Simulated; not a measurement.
# Na2MgInC6N6: what a guessed cell relaxes into, part 2 of 4

Where does this trial cell of Na2MgInC6N6 go when cell and atoms are let free?

DFT PBE, scalar-relativistic, plane waves, PAW. The steps go on from the part before.

## 4. Rough relaxation on the coarse mesh

input.yaml reads:

```yaml
crystal:
  lattice:
    - [0.0, 5.246, 5.246]
    - [5.246, 0.0, 5.246]
    - [5.246, 5.246, 0.0]
  atoms:
    - { symbol: Na, position: [0.25, 0.25, 0.25] }
    - { symbol: Na, position: [0.75, 0.75, 0.75] }
    - { symbol: Mg, position: [0.5, 0.5, 0.5] }
    - { symbol: In, position: [0.0, 0.0, 0.0] }
    - { symbol: C, position: [0.80928326, 0.19071674, 0.19071674] }
    - { symbol: C, position: [0.19071674, 0.80928326, 0.19071674] }
    - { symbol: C, position: [0.19071674, 0.19071674, 0.80928326] }
    - { symbol: C, position: [0.19071674, 0.80928326, 0.80928326] }
    - { symbol: C, position: [0.80928326, 0.19071674, 0.80928326] }
    - { symbol: C, position: [0.80928326, 0.80928326, 0.19071674] }
    - { symbol: "N", position: [0.69776973, 0.30223027, 0.30223027] }
    - { symbol: "N", position: [0.30223027, 0.69776973, 0.30223027] }
    - { symbol: "N", position: [0.30223027, 0.30223027, 0.69776973] }
    - { symbol: "N", position: [0.30223027, 0.69776973, 0.69776973] }
    - { symbol: "N", position: [0.69776973, 0.30223027, 0.69776973] }
    - { symbol: "N", position: [0.69776973, 0.69776973, 0.30223027] }
basis:
  ecutwfc: 420
kpoints:
  mp_grid: { grid: [4, 4, 4] }
hamiltonian:
  xc: pbe
scf:
  occupations: { method: gaussian, width: 0.1 }
  lower_state_search: "off"
output:
  forces: true
  stress: true
  eigenvalues: true
relax:
  adjacent_minimum: "off"
  f_tol: 0.04
  max_steps: 70
  cell: { stress_tol: 0.4 }
```

On the command line:

```
dft run input.yaml --threads 1 --pin off --max-ram 2560MiB --backend cpu --events-out ev --progress --plain --runs-dir out
```

Log:

```text
Warning: RAYON_NUM_THREADS=1 ignored (pool sized by the plan → 1); use --threads N
Engine: dft, aarch64-unknown-linux-gnu
Pseudopotentials: kind: paw
Pseudopotential: Na, paw, valence charge 9, recommended cutoff 420 eV (normal), Na.paw
Pseudopotential: Mg, paw, valence charge 10, recommended cutoff 420 eV (normal), Mg.paw
Pseudopotential: In, paw, valence charge 13, recommended cutoff 420 eV (normal), In.paw
Pseudopotential: C, paw, valence charge 4, recommended cutoff 420 eV (normal), C.paw
Pseudopotential: N, paw, valence charge 5, recommended cutoff 420 eV (normal), N.paw
Functional definition: PBE
  parameter kappa = 0.804
  parameter beta = 0.06672455060314922
  exchange = pbe_x(kappa = kappa, mu = beta*pi^2/3)
  correlation = pbe_c(beta = beta)
Crystal: 16 atoms, lattice volume = 288.745 Å³
Basis set: ecut = 420 eV, 5673 PW (Γ), exchange–correlation on 100×100×100 points (8 copies of the dense FFT grid, shifted against one another)
Bands: 64, of which v1, the nominal top of the filled ones, is band 48 counted from 1 (47 counted from 0)
Symmetry: 48 space group operations
Space group: Fm-3m (ITA 225), of the structure as read, at distance tolerance 6.6e-5 Å
k-points: 8 of 64
Non-local potential: Na, projectors of the file, l = 0: 3, l = 1: 2, l = 2: 1
Non-local potential: Mg, projectors of the file, l = 0: 3, l = 1: 2, l = 2: 1
Non-local potential: In, projectors of the file, l = 0: 2, l = 1: 2, l = 2: 2, l = 3: 2
Non-local potential: C, projectors of the file, l = 0: 2, l = 1: 2, l = 2: 1
Non-local potential: N, projectors of the file, l = 0: 2, l = 1: 2, l = 2: 1
PAW form: soft (Blöchl's): semilocal exchange-correlation on the pseudo side does not see the compensation charge
PAW one-centre angular grid: Na, 110 points (default); XC on 64 Gauss nodes
PAW one-centre angular grid: Mg, 110 points (default); XC on 64 Gauss nodes
PAW one-centre angular grid: In, 590 points (default); XC on 64 Gauss nodes
PAW one-centre angular grid: C, 110 points (default); XC on 64 Gauss nodes
PAW one-centre angular grid: N, 110 points (default); XC on 64 Gauss nodes
Initial density: superposition of atomic densities (neutral atoms: chi_scale 0, normalization atom), corrected by the library's trained network
Initial wavefunctions: pseudopotential atomic-orbital guess
Functional: x = pbe(κ = 0.804, μ = 0.2195149727645171), c = pbe(β = 0.06672455060314922)
SCF iter   1: F=—  HF=-14296.531995 eV  |F-HF|=—  |Δ(HF+E_count)|=         —  Δρ=1.16e-2  dr2=7.99e-1  ethr=1.77e-3  ⟨swp⟩=6.8  Hψ=2173  notcnv=0
preconditioner: auto → LDOS  [metal: Δε(μ)=0.062 eV  Ē_g=12.584 eV  σ=0.100 eV  W_gap=0.32  n_scr=58 (ndim 8)  ℏωp=18.4 eV  f_vac=0.269  D(μ)=5.30/eV (n_scr^D=26)  β→1.0]
SCF iter   2: F=—  HF=-14296.414449 eV  |F-HF|=—  |Δ(HF+E_count)|=   1.18e-1  Δρ=5.98e-3  dr2=1.01e-1  ethr=8.41e-4  ⟨swp⟩=3.0  Hψ=854  notcnv=0  defer=58
SCF iter   3: F=—  HF=-14296.401157 eV  |F-HF|=—  |Δ(HF+E_count)|=   1.33e-2  Δρ=1.67e-3  dr2=1.25e-2  ethr=1.07e-4  ⟨swp⟩=2.0  Hψ=812  notcnv=0  defer=58
SCF iter   4: F=—  HF=-14296.400118 eV  |F-HF|=—  |Δ(HF+E_count)|=   1.04e-3  Δρ=3.74e-4  dr2=1.14e-3  ethr=1.32e-5  ⟨swp⟩=2.4  Hψ=715  notcnv=0  defer=58
SCF iter   5: F=—  HF=-14296.400097 eV  |F-HF|=—  |Δ(HF+E_count)|=   2.14e-5  Δρ=1.65e-4  dr2=1.65e-4  ethr=1.20e-6  ⟨swp⟩=2.0  Hψ=701  notcnv=0  defer=58
SCF iter   6: F=—  HF=-14296.400088 eV  |F-HF|=—  |Δ(HF+E_count)|=   8.76e-6  Δρ=4.34e-5  dr2=1.34e-5  ethr=1.73e-7  ⟨swp⟩=2.0  Hψ=739  notcnv=0  defer=58
SCF iter   7: F=—  HF=-14296.399934 eV  |F-HF|=—  |Δ(HF+E_count)|=   1.54e-4  Δρ=1.19e-5  dr2=6.57e-7  ethr=1.41e-8  ⟨swp⟩=2.2  Hψ=743  notcnv=0  defer=58
SCF iter   8: F=-14296.399935 eV  HF=-14296.399935 eV  |F-HF|=3.65e-9  |Δ(HF+E_count)|=   3.24e-7  Δρ=3.69e-6  dr2=3.08e-8  ethr=1.05e-10  ⟨swp⟩=11.2  Hψ=2632  notcnv=0
SCF 1 converged in 8 iterations: F = -14296.399935 eV  dr2 = 3.08e-8
relax step   1: F+E_penalty+E_count = -14296.39993468 eV  Δ(F+E_penalty+E_count) = +0.000e0 eV  max|allowed force component| = 5.461e0 eV/Å  Δτ_max = 0.0000 Å  P = +14.680 GPa  Ω = 288.745 Å³  (8 SCF iters, dr2 threshold 1.00e-7 eV, accepted)
Crystal: 16 atoms, lattice volume = 333.070 Å³
Basis set: ecut = 420 eV, 6423 PW (Γ), exchange–correlation on 100×100×100 points (8 copies of the dense FFT grid, shifted against one another)
Initial density: handed on by an earlier stage of this run
Initial wavefunctions: those handed on with the density
SCF iter   1: F=—  HF=-14301.337869 eV  |F-HF|=—  |Δ(HF+E_count)|=         —  Δρ=3.69e-2  dr2=3.27e0  ethr=3.10e-3  ⟨swp⟩=6.2  Hψ=1980  notcnv=0
preconditioner: auto → LDOS  [insulator: Δε(μ)=0.155 eV  Ē_g=12.215 eV  σ=0.100 eV  W_gap=0.68  n_scr=58 (ndim 8)  ℏωp=17.1 eV  f_vac=0.325  D(μ)=4.29/eV (n_scr^D=14)  ε∞_Penn≈3.0  β→1.0]
SCF iter   2: F=—  HF=-14302.610086 eV  |F-HF|=—  |Δ(HF+E_count)|=    1.27e0  Δρ=4.79e-2  dr2=1.18e1  ethr=3.10e-3  ⟨swp⟩=3.0  Hψ=990  notcnv=0  defer=72  recentre
SCF iter   3: F=—  HF=-14300.712339 eV  |F-HF|=—  |Δ(HF+E_count)|=    1.90e0  Δρ=1.32e-2  dr2=4.47e-1  ethr=3.10e-3  ⟨swp⟩=3.0  Hψ=975  notcnv=0  defer=58
SCF iter   4: F=—  HF=-14300.624034 eV  |F-HF|=—  |Δ(HF+E_count)|=   8.83e-2  Δρ=1.63e-3  dr2=1.54e-2  ethr=4.70e-4  ⟨swp⟩=2.0  Hψ=936  notcnv=0  defer=72
SCF iter   5: F=—  HF=-14300.622364 eV  |F-HF|=—  |Δ(HF+E_count)|=   1.67e-3  Δρ=6.15e-4  dr2=2.73e-3  ethr=1.62e-5  ⟨swp⟩=2.0  Hψ=769  notcnv=0  defer=72
SCF iter   6: F=—  HF=-14300.622023 eV  |F-HF|=—  |Δ(HF+E_count)|=   3.41e-4  Δρ=2.47e-4  dr2=5.51e-4  ethr=2.87e-6  ⟨swp⟩=2.0  Hψ=801  notcnv=0  defer=72
SCF iter   7: F=—  HF=-14300.621992 eV  |F-HF|=—  |Δ(HF+E_count)|=   3.06e-5  Δρ=1.00e-4  dr2=4.26e-5  ethr=5.80e-7  ⟨swp⟩=2.1  Hψ=617  notcnv=0  defer=72
SCF iter   8: F=—  HF=-14300.622003 eV  |F-HF|=—  |Δ(HF+E_count)|=   1.12e-5  Δρ=3.03e-5  dr2=3.56e-6  ethr=4.49e-8  ⟨swp⟩=2.1  Hψ=870  notcnv=0  defer=72
SCF iter   9: F=-14300.622007 eV  HF=-14300.622007 eV  |F-HF|=6.73e-8  |Δ(HF+E_count)|=   3.57e-6  Δρ=8.57e-6  dr2=2.12e-7  ethr=1.68e-9  ⟨swp⟩=11.8  Hψ=2554  notcnv=0
SCF 2 converged in 9 iterations: F = -14300.622007 eV  dr2 = 2.12e-7
relax step   2: F+E_penalty+E_count = -14300.62200705 eV  Δ(F+E_penalty+E_count) = -4.222e0 eV  max|allowed force component| = 5.416e-1 eV/Å  Δτ_max = 0.1447 Å  P = +2.754 GPa  Ω = 333.070 Å³  energy of the carried Pulay correction = -7.896e-2 eV  (9 SCF iters, dr2 threshold 1.60e-6 eV, accepted)
Crystal: 16 atoms, lattice volume = 346.199 Å³
Basis set: ecut = 420 eV, 6735 PW (Γ), exchange–correlation on 100×100×100 points (8 copies of the dense FFT grid, shifted against one another)
iter 1 solved again at ethr=4.50e-5 eV; its pass at ethr=3.10e-3 eV (dr2=4.27e-2 eV) is discarded
SCF iter   1: F=—  HF=-14300.795373 eV  |F-HF|=—  |Δ(HF+E_count)|=         —  Δρ=3.27e-3  dr2=4.23e-2  ethr=4.50e-5  ⟨swp⟩=1.9  Hψ=2155  notcnv=0
preconditioner: auto → LDOS  [insulator: Δε(μ)=0.154 eV  Ē_g=12.286 eV  σ=0.100 eV  W_gap=0.67  n_scr=58 (ndim 8)  ℏωp=16.8 eV  f_vac=0.301  D(μ)=4.26/eV (n_scr^D=14)  ε∞_Penn≈2.9  β→1.0]
SCF iter   2: F=—  HF=-14300.786393 eV  |F-HF|=—  |Δ(HF+E_count)|=   8.98e-3  Δρ=2.91e-3  dr2=3.92e-2  ethr=4.45e-5  ⟨swp⟩=2.0  Hψ=926  notcnv=0
SCF iter   3: F=—  HF=-14300.781318 eV  |F-HF|=—  |Δ(HF+E_count)|=   5.07e-3  Δρ=1.66e-3  dr2=1.57e-2  ethr=4.12e-5  ⟨swp⟩=2.0  Hψ=796  notcnv=0
SCF iter   4: F=—  HF=-14300.778916 eV  |F-HF|=—  |Δ(HF+E_count)|=   2.40e-3  Δρ=4.37e-4  dr2=1.25e-3  ethr=1.65e-5  ⟨swp⟩=1.5  Hψ=526  notcnv=0
SCF iter   5: F=—  HF=-14300.778622 eV  |F-HF|=—  |Δ(HF+E_count)|=   2.93e-4  Δρ=1.10e-4  dr2=7.77e-5  ethr=1.32e-6  ⟨swp⟩=2.9  Hψ=843  notcnv=0
SCF iter   6: F=—  HF=-14300.778619 eV  |F-HF|=—  |Δ(HF+E_count)|=   3.52e-6  Δρ=2.36e-5  dr2=6.80e-6  ethr=8.18e-8  ⟨swp⟩=2.2  Hψ=702  notcnv=0
SCF iter   7: F=-14300.778619 eV  HF=-14300.778619 eV  |F-HF|=7.04e-8  |Δ(HF+E_count)|=   2.01e-7  Δρ=1.12e-5  dr2=9.46e-7  ethr=1.68e-9  ⟨swp⟩=8.2  Hψ=2297  notcnv=0
SCF 3 converged in 7 iterations: F = -14300.778619 eV  dr2 = 9.46e-7
relax step   3: F+E_penalty+E_count = -14300.77861906 eV  Δ(F+E_penalty+E_count) = -1.566e-1 eV  max|allowed force component| = 1.549e-1 eV/Å  Δτ_max = 0.0087 Å  P = +0.988 GPa  Ω = 346.199 Å³  energy of the carried Pulay correction = -1.002e-1 eV  (7 SCF iters, dr2 threshold 1.60e-6 eV, accepted)
[... 11 lines left out ...]
relax step   4: F+E_penalty+E_count = -14300.79410725 eV  Δ(F+E_penalty+E_count) = -1.549e-2 eV  max|allowed force component| = 9.800e-3 eV/Å  Δτ_max = 0.0048 Å  P = +0.069 GPa  Ω = 353.585 Å³  energy of the carried Pulay correction = -1.118e-1 eV  (6 SCF iters, dr2 threshold 1.60e-6 eV, accepted)
[... 12 lines left out ...]
relax step   5: F+E_penalty+E_count = -14301.08730109 eV  Δ(F+E_penalty+E_count) = -2.932e-1 eV  max|allowed force component| = 2.398e-2 eV/Å  Δτ_max = 0.0000 Å  P = +1.072 GPa  Ω = 353.585 Å³  stress off target by 1.07e0 GPa  SCF on the basis re-selected at this cell (its energy is not comparable with the rows above)  (7 SCF iters)
[... 12 lines left out ...]
relax step   6: F+E_penalty+E_count = -14301.10711490 eV  Δ(F+E_penalty+E_count) = -1.981e-2 eV  max|allowed force component| = 4.550e-2 eV/Å  Δτ_max = 0.0045 Å  P = +0.207 GPa  Ω = 361.805 Å³  energy of the carried Pulay correction = -1.380e-2 eV  (6 SCF iters, dr2 threshold 1.60e-6 eV, accepted)
[... 10 lines left out ...]
relax step   7: F+E_penalty+E_count = -14301.10367225 eV  Δ(F+E_penalty+E_count) = +3.443e-3 eV  max|allowed force component| = 1.759e-1 eV/Å  Δτ_max = 0.0049 Å  P = +0.163 GPa  Ω = 364.296 Å³  energy of the carried Pulay correction = -1.843e-2 eV  (6 SCF iters, dr2 threshold 1.29e-7 eV, accepted)
[... 9 lines left out ...]
relax step   8: F+E_penalty+E_count = -14301.10421277 eV  Δ(F+E_penalty+E_count) = -5.405e-4 eV  max|allowed force component| = 1.647e-2 eV/Å  Δτ_max = 0.0021 Å  P = -0.011 GPa  Ω = 364.467 Å³  energy of the carried Pulay correction = -1.876e-2 eV  (5 SCF iters, dr2 threshold 1.60e-6 eV, accepted)
iter 1 solved again at ethr=8.45e-8 eV; its pass at ethr=3.10e-3 eV (dr2=8.03e-5 eV) is discarded
SCF iter   1: F=—  HF=-14301.114912 eV  |F-HF|=—  |Δ(HF+E_count)|=         —  Δρ=2.05e-4  dr2=1.34e-5  ethr=8.45e-8  ⟨swp⟩=3.8  Hψ=3556  notcnv=0
preconditioner: auto → LDOS  [insulator: Δε(μ)=0.140 eV  Ē_g=10.272 eV  σ=0.100 eV  W_gap=0.61  n_scr=58 (ndim 8)  ℏωp=14.9 eV  f_vac=0.307  D(μ)=4.17/eV (n_scr^D=14)  ε∞_Penn≈3.1  β→1.0]
SCF iter   2: F=—  HF=-14301.123517 eV  |F-HF|=—  |Δ(HF+E_count)|=   8.61e-3  Δρ=5.48e-5  dr2=1.21e-5  ethr=1.41e-8  ⟨swp⟩=2.8  Hψ=898  notcnv=0
SCF iter   3: F=—  HF=-14301.123493 eV  |F-HF|=—  |Δ(HF+E_count)|=   2.41e-5  Δρ=3.13e-5  dr2=5.32e-6  ethr=1.27e-8  ⟨swp⟩=2.0  Hψ=798  notcnv=0
SCF iter   4: F=—  HF=-14301.123438 eV  |F-HF|=—  |Δ(HF+E_count)|=   5.46e-5  Δρ=6.01e-6  dr2=1.57e-7  ethr=5.60e-9  ⟨swp⟩=2.0  Hψ=656  notcnv=0
SCF iter   5: F=—  HF=-14301.123440 eV  |F-HF|=—  |Δ(HF+E_count)|=   1.57e-6  Δρ=1.94e-6  dr2=2.17e-8  ethr=1.66e-10  ⟨swp⟩=2.0  Hψ=804  notcnv=0
SCF iter   6: F=-14301.123440 eV  HF=-14301.123440 eV  |F-HF|=3.20e-8  |Δ(HF+E_count)|=   2.04e-7  Δρ=1.02e-6  dr2=5.93e-9  ethr=1.08e-11  ⟨swp⟩=6.6  Hψ=1999  notcnv=0
SCF 9 converged in 6 iterations: F = -14301.123440 eV  dr2 = 5.93e-9
relax step   9: F+E_penalty+E_count = -14301.12343988 eV  Δ(F+E_penalty+E_count) = -1.923e-2 eV  max|allowed force component| = 1.712e-2 eV/Å  Δτ_max = 0.0000 Å  P = -0.000 GPa  Ω = 364.467 Å³  stress off target by 3.73e-4 GPa  SCF on the basis re-selected at this cell (its energy is not comparable with the rows above)  (6 SCF iters)
basis re-selected at this cell: Δ(F+E_penalty+E_count) = -1.923e-2 eV, ΔP = +0.011 GPa vs the last step (what re-selecting the basis moved, of the pressure what is left beyond the Pulay correction that the steps carried, after the strain that the cell walked since its last selection, with what the two solves' SCF thresholds leave and, on support functions, any second-order correction that the steps lacked; it is no measure of the basis error at this ecutwfc). This SCF's stress stands 3.73e-4 GPa from its target on what of the cell is left free (relax.cell.stress_tol is 4.00e-1 GPa) and its largest allowed force component is 1.71e-2 eV/Å (relax.f_tol is 4.00e-2 eV/Å): within both
SCF converged after 6 iterations
Free energy (F): -14301.123440 eV
Harris-Foulkes:  -14301.123440 eV  (|F-HF|=3.20e-8)
Internal energy: -14301.102610 eV  (E = F + TS)
E sigma→0 (E₀):  -14301.113025 eV
Entropy (-TS):   -0.020830 eV (-1.302 meV/atom)
Fermi energy:    3.343640 eV
--- Per-component energies (eV) ---
  E_band       = -1377.230225
  E_kinetic    = 1840.621649
  E_local      = -10419.107872  (includes V_loc(G=0)·N_el)
  E_nonlocal   = 1149.991052
  E_hartree    = 3822.739725
  E_xc         = -949.015459
  E_vxc        = -1021.185647  (∫ρ·V_xc dr)
  E_paw        = -6337.416593  (= ΣΔE_a)
  E_vpaw       = -573.034541  (= ΣTr[D̂ρ^β])
  E_aug_tail   = 0.000587  (compensation charges beyond the density's cutoff)
  E_ewald      = -3408.915699
  E_smearing   = -0.020830  (= −TS)
  E_closure    = -0.000000  (closes the sum)
  Σ components = -14301.123440   (vs F -14301.123440, Δ=0.00e0)
--- Forces (eV/Å), atoms counted from 1 ---
  atom   1  Na    -0.00000000    -0.00000000    -0.00000000
  atom   2  Na     0.00000000     0.00000000     0.00000000
  atom   3  Mg     0.00000000    -0.00000000    -0.00000000
  atom   4  In     0.00000000    -0.00000000     0.00000000
  atom   5  C      0.01711959    -0.00000000     0.00000000
  atom   6  C     -0.00000000     0.01711959    -0.00000000
  atom   7  C     -0.00000000     0.00000000     0.01711959
  atom   8  C     -0.01711959    -0.00000000    -0.00000000
  atom   9  C      0.00000000    -0.01711959     0.00000000
  atom  10  C      0.00000000     0.00000000    -0.01711959
  atom  11  N     -0.01075123     0.00000000     0.00000000
  atom  12  N      0.00000000    -0.01075123     0.00000000
  atom  13  N      0.00000000     0.00000000    -0.01075123
  atom  14  N      0.01075123    -0.00000000    -0.00000000
  atom  15  N     -0.00000000     0.01075123    -0.00000000
  atom  16  N     -0.00000000    -0.00000000     0.01075123
  max |Σ_I F_I| component: 1.39e-17 eV/Å
--- Stress (GPa, compression-positive) ---
       -0.000373      -0.000000      -0.000000
       -0.000000      -0.000373      -0.000000
       -0.000000      -0.000000      -0.000373
  P = ⅓ Tr σ = -0.0004 GPa (-0.004 kbar)
--- Band table (eV; the first three rows and the last of 8) ---
  k-point 0: bands = ["-73.1714", "-51.7648", "-51.7648", "-39.9274", "-39.9274", "-39.9274", "-23.6738", "-23.6738", "-23.6738", "-23.6737", "-23.6737", "-23.6737", "-16.8143", "-16.6817", "-16.6817", "-16.6817", "-16.6351", "-16.6351", "-13.1072", "-13.1072", "-12.9004", "-12.9004", "-12.9004", "-7.7109", "-5.7835", "-5.7835", "-5.7835", "-5.6592", "-4.6692", "-4.6692", "-3.3796", "-3.3796", "-3.3796", "-3.2625", "-3.2625", "-3.2625", "-2.8189", "-2.8189", "-2.8189", "-2.7275", "-2.7275", "-2.7275", "-2.3805", "-2.3805", "-2.3805", "-1.3546", "-1.3546", "2.5891", "3.8504", "3.8504", "3.8504", "3.9008", "4.7423", "4.7423", "4.7423", "5.4489", "5.7117", "5.7117", "5.7117", "6.6128", "6.6128", "6.6128", "6.8392", "6.8392"]
  k-point 1: bands = ["-73.1714", "-51.7648", "-51.7648", "-39.9274", "-39.9274", "-39.9274", "-23.6738", "-23.6738", "-23.6738", "-23.6737", "-23.6737", "-23.6737", "-16.8029", "-16.6937", "-16.6799", "-16.6799", "-16.6370", "-16.6370", "-13.1076", "-13.1076", "-12.9004", "-12.9003", "-12.9003", "-7.6051", "-6.3874", "-5.6645", "-5.6645", "-5.0089", "-4.9046", "-4.9046", "-3.6686", "-3.3683", "-3.3683", "-3.1068", "-3.0821", "-3.0821", "-2.8644", "-2.8585", "-2.8585", "-2.7417", "-2.7417", "-2.6841", "-2.4309", "-2.3597", "-2.3597", "-1.4103", "-1.4103", "2.8602", "3.6863", "4.0398", "4.0398", "4.2221", "4.5202", "4.7984", "4.7984", "5.4447", "5.5475", "5.5475", "5.8454", "6.3504", "6.4541", "6.4541", "6.6075", "6.6075"]
  k-point 2: bands = ["-73.1714", "-51.7648", "-51.7648", "-39.9274", "-39.9274", "-39.9274", "-23.6737", "-23.6737", "-23.6737", "-23.6737", "-23.6737", "-23.6737", "-16.7882", "-16.7090", "-16.6779", "-16.6779", "-16.6391", "-16.6391", "-13.1080", "-13.1080", "-12.9003", "-12.9003", "-12.9003", "-7.4462", "-6.7405", "-5.3785", "-5.3785", "-5.2872", "-5.2872", "-4.5383", "-4.0012", "-3.2865", "-3.2865", "-3.0080", "-3.0080", "-2.9736", "-2.9672", "-2.9465", "-2.9465", "-2.6983", "-2.6983", "-2.6050", "-2.5166", "-2.3175", "-2.3175", "-1.4798", "-1.4798", "3.3751", "3.5152", "4.1301", "4.3806", "4.3806", "4.5006", "4.6649", "4.6649", "5.3407", "5.5129", "5.5129", "6.0532", "6.0577", "6.0577", "6.3245", "6.4807", "6.6272"]
  k-point 7: bands = ["-73.1714", "-51.7648", "-51.7648", "-39.9274", "-39.9274", "-39.9274", "-23.6738", "-23.6738", "-23.6737", "-23.6737", "-23.6737", "-23.6737", "-16.7851", "-16.6939", "-16.6826", "-16.6826", "-16.6498", "-16.6375", "-13.1090", "-13.1077", "-12.9003", "-12.9003", "-12.9003", "-7.4042", "-6.6180", "-5.7159", "-5.7159", "-5.1841", "-5.1636", "-3.9366", "-3.7836", "-3.7836", "-3.3765", "-3.1771", "-3.1771", "-3.0401", "-2.8185", "-2.8185", "-2.8151", "-2.7452", "-2.5792", "-2.5792", "-2.5305", "-2.3109", "-2.3109", "-1.6074", "-1.4336", "3.5888", "3.5888", "4.4129", "4.4129", "4.4991", "4.7212", "4.8181", "4.8657", "4.8657", "5.3567", "5.3626", "5.3626", "5.6126", "5.7670", "6.3693", "6.3693", "6.3838"]
--- Relaxed structure (7 steps of the walk, 7 accepted, 2 SCFs on fresh bases) ---
  F+E_penalty+E_count = -14301.12343988 eV   max|allowed force component| = 1.712e-2 eV/Å   (the final SCF, on the basis selected at the relaxed cell)
  cell:  # Å, volume = 364.4668 Å³
    - [1.4352229972112863e-32, 5.669472349742833, 5.669472349742833]
    - [5.669472349742833, -5.4747384326125124e-33, 5.669472349742833]
    - [5.669472349742833, 5.669472349742833, 6.070658086067003e-34]
  atoms:
    - { symbol: Na, position: [0.25, 0.25, 0.25] }
    - { symbol: Na, position: [0.75, 0.75, 0.75] }
    - { symbol: Mg, position: [0.5, 0.5, 0.5] }
    - { symbol: In, position: [-3.849269055002469e-19, 3.2292525629215423e-19, 1.8342154557393964e-19] }
    - { symbol: C, position: [0.7940022887282593, 0.2059977112717407, 0.2059977112717407] }
    - { symbol: C, position: [0.2059977112717407, 0.7940022887282593, 0.2059977112717407] }
    - { symbol: C, position: [0.20599771127174074, 0.20599771127174074, 0.7940022887282593] }
    - { symbol: C, position: [0.2059977112717406, 0.7940022887282594, 0.7940022887282594] }
    - { symbol: C, position: [0.7940022887282594, 0.2059977112717406, 0.7940022887282594] }
    - { symbol: C, position: [0.7940022887282595, 0.7940022887282595, 0.2059977112717405] }
    - { symbol: N, position: [0.6911186039877232, 0.3088813960122768, 0.3088813960122768] }
    - { symbol: N, position: [0.3088813960122768, 0.6911186039877232, 0.3088813960122768] }
    - { symbol: N, position: [0.3088813960122768, 0.3088813960122768, 0.6911186039877232] }
    - { symbol: N, position: [0.3088813960122768, 0.6911186039877232, 0.6911186039877233] }
    - { symbol: N, position: [0.6911186039877232, 0.3088813960122768, 0.6911186039877233] }
    - { symbol: N, position: [0.6911186039877232, 0.6911186039877232, 0.3088813960122768] }
```

Wall time 3.7 min (1 thread of Arm Neoverse N1, shared host); peak memory 0.64 GiB.

Relaxation path:

```
step  E - E(step 1) (eV/cell)  largest force component (eV/Å)  pressure (GPa)  volume (Å³)
   1                   0.0000                          5.4612           14.68       288.75
   2                  -4.2221                          0.5416            2.75       333.07
   3                  -4.3787                          0.1549            0.99       346.20
   4                  -4.3942                          0.0098            0.07       353.58
   5                  -4.6874                          0.0240            1.07       353.58
   6                  -4.7072                          0.0455            0.21       361.80
   7                  -4.7037                          0.1759            0.16       364.30
   8                  -4.7043                          0.0165           -0.01       364.47
   9                  -4.7235                          0.0171            0.00       364.47
```

Step 1 is the start. Steps 5, 9 each repeat the geometry before them on a plane-wave basis chosen anew, so the energy can jump there without any move. The walk judges its steps with a correction for the finite basis (Pulay term) that this column leaves out, so accepted steps can climb here and lower ones be refused.

|  | before | after | change |
| --- | --- | --- | --- |
| a (Å) | 7.419 | 8.018 | +8.1 % |
| b (Å) | 7.419 | 8.018 | +8.1 % |
| c (Å) | 7.419 | 8.018 | +8.1 % |
| volume (Å³/atom) | 18.05 | 22.78 | +26.2 % |
| shortest distance (Å) | 1.170 | 1.167 | -0.3 % |
| space group (0.01 Å) | Fm-3m | Fm-3m | same |

The run keeps the 48 symmetry operations of the start, so it could not have lowered the symmetry.

[end of part 2 of 4]
